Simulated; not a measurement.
# Y3Cr: a trial structure relaxed, part 2 of 3

Aim: relax Y3Cr from this start, Ni3Sn (D0_19) type (P6_3/mmc, No. 194), and see where it ends.

DFT PBE, scalar-relativistic, plane waves, PAW. The steps go on from the part before.

## (4) The relaxation

input.yaml reads:

```yaml
crystal:
  lattice:
    - [6.9180584884, 0.0, 0.0]
    - [-3.4590292442, 5.9912143958, 0.0]
    - [0.0, 0.0, 5.3128213891]
  atoms:
    - { symbol: "Y", position: [0.8256694525, 0.651338905, 0.25], spin: -0.25 }
    - { symbol: "Y", position: [0.1743305475, 0.8256694525, 0.75], spin: -0.25 }
    - { symbol: "Y", position: [0.348661095, 0.1743305475, 0.25], spin: -0.25 }
    - { symbol: "Y", position: [0.1743305475, 0.348661095, 0.75], spin: -0.25 }
    - { symbol: "Y", position: [0.8256694525, 0.1743305475, 0.25], spin: -0.25 }
    - { symbol: "Y", position: [0.651338905, 0.8256694525, 0.75], spin: -0.25 }
    - { symbol: Cr, position: [0.3333333333, 0.6666666667, 0.25], spin: 3.98 }
    - { symbol: Cr, position: [0.6666666667, 0.3333333333, 0.75], spin: 3.98 }
basis:
  ecutwfc: 420
kpoints:
  mp_grid: { grid: [6, 6, 8] }
hamiltonian:
  xc: pbe
scf:
  occupations: { method: gaussian, width: 0.1 }
output:
  forces: true
  stress: true
  eigenvalues: true
  populations: true
magnetization:
  spin_polarized: true
relax:
  adjacent_minimum: "off"
  f_tol: 0.01
  max_steps: 80
  cell: { stress_tol: 0.05 }
```

Launch:

```
> dft run input.yaml --threads 1 --pin off --max-ram 2560MiB --backend cpu --events-out ev --progress --plain --runs-dir out
```

Standard output:

```text
Warning: RAYON_NUM_THREADS=1 ignored (pool sized by the plan → 1); use --threads N
Engine: dft, aarch64-unknown-linux-gnu
Pseudopotentials: kind: paw
Pseudopotential: Y, paw, valence charge 11, recommended cutoff 420 eV (normal), Y.paw
Pseudopotential: Cr, paw, valence charge 14, recommended cutoff 420 eV (normal), Cr.paw
Functional definition: PBE
  parameter kappa = 0.804
  parameter beta = 0.06672455060314922
  exchange = pbe_x(kappa = kappa, mu = beta*pi^2/3)
  correlation = pbe_c(beta = beta)
Crystal: 8 atoms, lattice volume = 220.204 Å³
Basis set: ecut = 420 eV, 4307 PW (Γ), exchange–correlation on 96×96×72 points (8 copies of the dense FFT grid, shifted against one another)
Bands: 63, of which v1, the nominal top of the filled ones, is band 47 counted from 1 (46 counted from 0)
Symmetry: 24 space group operations
Space group: P63/mmc (ITA 194), of the structure as read, at distance tolerance 6.0e-5 Å
Magnetic group: BNS 194.263 (UNI 1493), of the structure as read, at distance tolerance 6.0e-5 Å
k-points: 35 of 288
Non-local potential: Y, projectors of the file, l = 0: 3, l = 1: 2, l = 2: 2, l = 3: 1
Non-local potential: Cr, projectors of the file, l = 0: 3, l = 1: 2, l = 2: 3, l = 3: 1
PAW form: soft (Blöchl's): semilocal exchange-correlation on the pseudo side does not see the compensation charge
PAW one-centre angular grid: Y, 590 points (default); XC on 64 Gauss nodes
PAW one-centre angular grid: Cr, 590 points (default); XC on 64 Gauss nodes
Initial density: superposition of atomic densities (chi_scale 0.1, normalization cell)
Starting moments: Σ|m| = 9.46 μB on 8 of 8 sites
Initial wavefunctions: pseudopotential atomic-orbital guess
Functional: x = pbe(κ = 0.804, μ = 0.2195149727645171), c = pbe(β = 0.06672455060314922)
SCF iter   1: F=—  HF=-29843.096571 eV  |F-HF|=—  |Δ(HF+E_count)|=         —  Δρ=5.26e-2 (↑5.26e-2 ↓2.13e-2)  dr2=1.49e1  dr2_m=5.59e-1  M=6.457 μB ∫|m|=8.573 μB  β_m=0.30  ethr=3.10e-3  ⟨swp⟩=6.3  Hψ=15894  notcnv=0
Mixer restart at iter 1: flushing history
preconditioner: auto → Kerker (q_TF=auto, 2.367 Å⁻¹)  [metal: Δε(μ)=0.002 eV  Ē_g=3.101 eV  σ=0.100 eV  W_gap=0.01  n_scr=46 (ndim 8)  ℏωp=13.7 eV  f_vac=0.000  D(μ)=13.02/eV (n_scr^D=136)]
spin=Collinear: Kerker preconditioning applied to the charge; magnetization (m = ρ↑ − ρ↓) channel mixes plain (no charge-response kernel on spin).
SCF iter   2: F=—  HF=-29845.254730 eV  |F-HF|=—  |Δ(HF+E_count)|=    2.16e0  Δρ=1.20e-2 (↑1.09e-2 ↓1.20e-2)  dr2=1.54e0  dr2_m=2.17e-2  M=6.661 μB ∫|m|=8.894 μB  β_m=0.34  ethr=3.10e-3  ⟨swp⟩=3.2  Hψ=10670  notcnv=0  defer=488
SCF iter   3: F=—  HF=-29845.245227 eV  |F-HF|=—  |Δ(HF+E_count)|=   9.50e-3  Δρ=7.86e-3 (↑7.50e-3 ↓7.86e-3)  dr2=4.70e-1  dr2_m=3.24e-2  M=6.611 μB ∫|m|=9.066 μB  β_m=0.67  ethr=1.64e-3  ⟨swp⟩=2.4  Hψ=5869  notcnv=0  defer=497
SCF iter   4: F=—  HF=-29845.152156 eV  |F-HF|=—  |Δ(HF+E_count)|=   9.31e-2  Δρ=4.77e-3 (↑4.77e-3 ↓1.27e-3)  dr2=7.52e-2  dr2_m=9.90e-3  M=6.387 μB ∫|m|=9.420 μB  β_m=0.83  ethr=5.00e-4  ⟨swp⟩=4.0  Hψ=8794  notcnv=0  defer=503
SCF iter   5: F=—  HF=-29845.193000 eV  |F-HF|=—  |Δ(HF+E_count)|=         —  Δρ=2.59e-3 (↑2.59e-3 ↓8.46e-4)  dr2=1.32e-2  dr2_m=5.34e-3  M=6.181 μB ∫|m|=9.649 μB  β_m=0.83  ethr=8.00e-5  ⟨swp⟩=2.2  Hψ=6226  notcnv=0  defer=502
Mixer restart at iter 5: flushing history
SCF iter   6: F=—  HF=-29845.193481 eV  |F-HF|=—  |Δ(HF+E_count)|=   4.81e-4  Δρ=2.66e-3 (↑2.66e-3 ↓9.81e-4)  dr2=2.24e-2  dr2_m=2.84e-3  M=5.976 μB ∫|m|=9.684 μB  β_m=0.62  ethr=1.40e-5  ⟨swp⟩=2.3  Hψ=8359  notcnv=0  defer=504
SCF iter   7: F=—  HF=-29845.195070 eV  |F-HF|=—  |Δ(HF+E_count)|=   1.59e-3  Δρ=6.17e-4 (↑5.94e-4 ↓6.17e-4)  dr2=2.57e-4  dr2_m=6.85e-4  M=5.993 μB ∫|m|=9.719 μB  β_m=0.82  ethr=1.40e-5  ⟨swp⟩=2.0  Hψ=7837  notcnv=0  defer=504
SCF iter   8: F=—  HF=-29845.198120 eV  |F-HF|=—  |Δ(HF+E_count)|=   3.05e-3  Δρ=3.75e-4 (↑3.75e-4 ↓3.21e-4)  dr2=4.26e-4  dr2_m=1.99e-4  M=5.807 μB ∫|m|=9.803 μB  β_m=0.91  ethr=2.73e-7  ⟨swp⟩=3.0  Hψ=8355  notcnv=0  defer=501
SCF iter   9: F=—  HF=-29845.199060 eV  |F-HF|=—  |Δ(HF+E_count)|=   9.40e-4  Δρ=2.56e-4 (↑2.56e-4 ↓1.36e-4)  dr2=2.72e-4  dr2_m=3.40e-5  M=5.702 μB ∫|m|=9.858 μB  β_m=0.95  ethr=2.73e-7  ⟨swp⟩=2.3  Hψ=7456  notcnv=0  defer=501
SCF iter  10: F=—  HF=-29845.199225 eV  |F-HF|=—  |Δ(HF+E_count)|=   1.66e-4  Δρ=6.98e-5 (↑6.77e-5 ↓6.98e-5)  dr2=8.19e-6  dr2_m=8.58e-6  M=5.660 μB ∫|m|=9.872 μB  β_m=0.98  ethr=2.73e-7  ⟨swp⟩=2.0  Hψ=5637  notcnv=0  defer=501
SCF iter  11: F=—  HF=-29845.199274 eV  |F-HF|=—  |Δ(HF+E_count)|=   4.81e-5  Δρ=3.22e-5 (↑3.06e-5 ↓3.22e-5)  dr2=1.49e-6  dr2_m=1.82e-6  M=5.636 μB ∫|m|=9.883 μB  β_m=0.99  ethr=8.72e-9  ⟨swp⟩=2.7  Hψ=7262  notcnv=0  defer=501
SCF iter  12: F=—  HF=-29845.199285 eV  |F-HF|=—  |Δ(HF+E_count)|=   1.18e-5  Δρ=8.30e-6 (↑8.09e-6 ↓8.30e-6)  dr2=1.06e-7  dr2_m=1.24e-7  M=5.621 μB ∫|m|=9.890 μB  β_m=0.99  ethr=1.59e-9  ⟨swp⟩=3.0  Hψ=8248  notcnv=0  defer=501
SCF iter  13: F=-29845.199286 eV  HF=-29845.199286 eV  |F-HF|=4.97e-9  |Δ(HF+E_count)|=   8.17e-7  Δρ=1.26e-6 (↑1.26e-6 ↓1.22e-6)  dr2=2.84e-9  dr2_m=2.73e-9  M=5.617 μB ∫|m|=9.892 μB  ethr=1.06e-10  ⟨swp⟩=9.2  Hψ=20523  notcnv=0
SCF 1 converged in 13 iterations: F = -29845.199286 eV  dr2 = 2.84e-9
relax step   1: F+E_penalty+E_count = -29845.19928616 eV  Δ(F+E_penalty+E_count) = +0.000e0 eV  max|allowed force component| = 1.208e-2 eV/Å  Δτ_max = 0.0000 Å  P = +0.192 GPa  Ω = 220.204 Å³  (13 SCF iters, dr2 threshold 1.00e-7 eV, accepted)
[... 16 lines left out ...]
relax step   2: F+E_penalty+E_count = -29845.20148628 eV  Δ(F+E_penalty+E_count) = -2.200e-3 eV  max|allowed force component| = 6.310e-3 eV/Å  Δτ_max = 0.0033 Å  P = -0.065 GPa  Ω = 221.409 Å³  energy of the carried Pulay correction = -6.518e-5 eV  (8 SCF iters, dr2 threshold 2.71e-7 eV, accepted)
[... 12 lines left out ...]
relax step   3: F+E_penalty+E_count = -29845.20199097 eV  Δ(F+E_penalty+E_count) = -5.047e-4 eV  max|allowed force component| = 1.180e-3 eV/Å  Δτ_max = 0.0024 Å  P = -0.024 GPa  Ω = 221.150 Å³  energy of the carried Pulay correction = -5.122e-5 eV  (7 SCF iters, dr2 threshold 7.84e-8 eV, accepted)
[... 14 lines left out ...]
relax step   4: F+E_penalty+E_count = -29845.20204692 eV  Δ(F+E_penalty+E_count) = -5.594e-5 eV  max|allowed force component| = 1.214e-3 eV/Å  Δτ_max = 0.0000 Å  P = -0.023 GPa  Ω = 221.150 Å³  stress off target by 4.17e-2 GPa  SCF on the basis re-selected at this cell (its energy is not comparable with the rows above)  (8 SCF iters)
basis re-selected at this cell: Δ(F+E_penalty+E_count) = -5.594e-5 eV, ΔP = +0.001 GPa vs the last step (what re-selecting the basis moved, of the pressure what is left beyond the Pulay correction that the steps carried, after the strain that the cell walked since its last selection, with what the two solves' SCF thresholds leave and, on support functions, any second-order correction that the steps lacked; it is no measure of the basis error at this ecutwfc). This SCF's stress stands 4.17e-2 GPa from its target on what of the cell is left free (relax.cell.stress_tol is 5.00e-2 GPa) and its largest allowed force component is 1.21e-3 eV/Å (relax.f_tol is 1.00e-2 eV/Å): within both
SCF converged after 8 iterations
Magnetization: 5.6602 μB (49.8301 up, 44.1699 down)
Absolute magnetization: 9.8688 μB (∫|ρ↑−ρ↓|, with the PAW one-centre terms)
Spin contamination: 2.0144 ħ² per cell (⟨S²⟩ above its minimum at these occupations)
Per-site moments (μB) at R_I (Å): [(-0.21194326682235476, 1.3446027285934645), (-0.21194326682235687, 1.3446027285934645), (-0.21194326682235617, 1.3446027285934647), (-0.2119432668223558, 1.3446027285934645), (-0.21194326682235673, 1.3446027285934645), (-0.21194326682235634, 1.3446027285934645), (3.639452967830461, 1.3446027285934645), (3.6394529678304606, 1.3446027285934645)]
Free energy (F): -29845.202047 eV
Harris-Foulkes:  -29845.202047 eV  (|F-HF|=2.18e-11)
Internal energy: -29845.138033 eV  (E = F + TS)
E sigma→0 (E₀):  -29845.170040 eV
Entropy (-TS):   -0.064014 eV (-8.002 meV/atom)
Fermi energy:    10.256936 eV
--- Per-component energies (eV) ---
  E_band       = -1186.611525
  E_kinetic    = 2510.983810
  E_local      = -7312.538380  (includes V_loc(G=0)·N_el)
  E_nonlocal   = 469.176231
  E_hartree    = 2749.519522
  E_xc         = -1314.183470
  E_vxc        = -1543.615563  (∫ρ·V_xc dr)
  E_paw        = -19350.077706  (= ΣΔE_a)
  E_vpaw       = -809.657199  (= ΣTr[D̂ρ^β])
  E_aug_tail   = 0.000751  (compensation charges beyond the density's cutoff)
  E_ewald      = -7598.018790
  E_smearing   = -0.064014  (= −TS)
  E_closure    = -0.000000  (closes the sum)
  Σ components = -29845.202047   (vs F -29845.202047, Δ=0.00e0)
--- Forces (eV/Å), atoms counted from 1 ---
  atom   1  Y      0.00000000    -0.00121428     0.00000000
  atom   2  Y      0.00105160    -0.00060714     0.00000000
  atom   3  Y      0.00105160     0.00060714     0.00000000
  atom   4  Y     -0.00000000     0.00121428     0.00000000
  atom   5  Y     -0.00105160     0.00060714     0.00000000
  atom   6  Y     -0.00105160    -0.00060714     0.00000000
  atom   7  Cr    -0.00000000    -0.00000000     0.00000000
  atom   8  Cr     0.00000000     0.00000000     0.00000000
  max |Σ_I F_I| component: 1.73e-18 eV/Å
--- Stress (GPa, compression-positive) ---
       -0.013707       0.000000       0.000000
        0.000000      -0.013707       0.000000
        0.000000       0.000000      -0.041721
  P = ⅓ Tr σ = -0.0230 GPa (-0.230 kbar)
--- Band table (eV; the first three rows and the last of 70) ---
  k-point 0 ↑: bands = ["-62.2942", "-62.2942", "-33.6490", "-33.6490", "-33.6488", "-33.6488", "-33.6348", "-33.6347", "-32.2052", "-32.1269", "-32.1269", "-32.1160", "-32.0836", "-32.0836", "-12.5478", "-12.5062", "-12.3733", "-12.3024", "-12.3024", "-12.2855", "-12.2855", "-12.2545", "-12.2545", "-12.1109", "-12.0112", "-12.0112", "-11.9294", "-11.8962", "-11.8962", "-11.8720", "-11.8720", "-11.8578", "5.2100", "7.5029", "8.2614", "8.3141", "8.3141", "8.3945", "8.4152", "8.4152", "8.5606", "8.5606", "9.0341", "9.1323", "9.1323", "9.3789", "9.8352", "9.8352", "9.9630", "9.9630", "10.5425", "10.9356", "10.9356", "11.0487", "11.4083", "11.4083", "11.5098", "11.8571", "11.9759", "11.9759", "11.9970", "12.6247", "12.6247"]
[... 3 lines left out ...]
--- Relaxed structure (3 steps of the walk, 3 accepted, 1 SCFs on fresh bases) ---
  F+E_penalty+E_count = -29845.20204692 eV   max|allowed force component| = 1.214e-3 eV/Å   (the final SCF, on the basis selected at the relaxed cell)
  cell:  # Å, volume = 221.1500 Å³
    - [6.9513369656617865, 0.0, 0.0]
    - [-3.4756684828308932, 6.020034402528943, 0.0]
    - [0.0, 0.0, 5.284691474888469]
  atoms:
    - { symbol: Y, position: [0.8251988301878398, 0.6503976603756796, 0.24999999999999997] }
    - { symbol: Y, position: [0.17480116981216012, 0.8251988301878398, 0.75] }
    - { symbol: Y, position: [0.34960233962432025, 0.17480116981216012, 0.24999999999999997] }
    - { symbol: Y, position: [0.17480116981216012, 0.34960233962432025, 0.75] }
    - { symbol: Y, position: [0.8251988301878399, 0.17480116981216012, 0.24999999999999997] }
    - { symbol: Y, position: [0.6503976603756796, 0.8251988301878398, 0.75] }
    - { symbol: Cr, position: [0.33333333333333326, 0.6666666666666666, 0.24999999999999997] }
    - { symbol: Cr, position: [0.6666666666666667, 0.3333333333333333, 0.75] }
--- Löwdin populations: 8 sites ---
  site symbol       q [e]    m [muB]
     0      Y     11.0167    -0.3628
     1      Y     11.0167    -0.3628
     2      Y     11.0167    -0.3628
     3      Y     11.0167    -0.3628
     4      Y     11.0167    -0.3628
     5      Y     11.0167    -0.3628
     6     Cr     13.6779     3.9071
     7     Cr     13.6779     3.9071
  spilling = 0.005789 (of n_electrons = 94.000000)
```

Run time: 5.4 min. Hardware: 1 thread of Arm Neoverse V2, shared host; peak memory 0.98 GiB.

The steps of the relaxation:

```csv
step,energy from step 1 (eV/cell),largest force component (eV/Å),pressure (GPa),volume (Å³)
1,0.0000,0.0121,0.19,220.20
2,-0.0022,0.0063,-0.06,221.41
3,-0.0027,0.0012,-0.02,221.15
4,-0.0028,0.0012,-0.02,221.15
```

Step 1 is the start. Step 4 repeats the geometry before it on a plane-wave basis chosen anew for that cell, so its energy need not be comparable with the rows above.

|  | before | after | change |
| --- | --- | --- | --- |
| a (Å) | 6.918 | 6.951 | +0.5 % |
| b (Å) | 6.918 | 6.951 | +0.5 % |
| c (Å) | 5.313 | 5.285 | -0.5 % |
| volume (Å³/atom) | 27.53 | 27.64 | +0.4 % |
| shortest distance (Å) | 3.269 | 3.260 | -0.3 % |
| space group (0.01 Å) | P6_3/mmc | P6_3/mmc | same |

Forces and stress were held to the start's 24 operations: a distortion of lower symmetry was not tested.

Per atom:

```csv
atom,moment in the atom's sphere (μB),Löwdin electrons
Y1,-0.21,11.02
Y2,-0.21,11.02
Y3,-0.21,11.02
Y4,-0.21,11.02
Y5,-0.21,11.02
Y6,-0.21,11.02
Cr7,3.64,13.68
Cr8,3.64,13.68
```

The Löwdin counts miss 0.54 of the 94 electrons, which the atomic orbitals do not span, so they are no charges.

(Continued in part 3 of 3.)
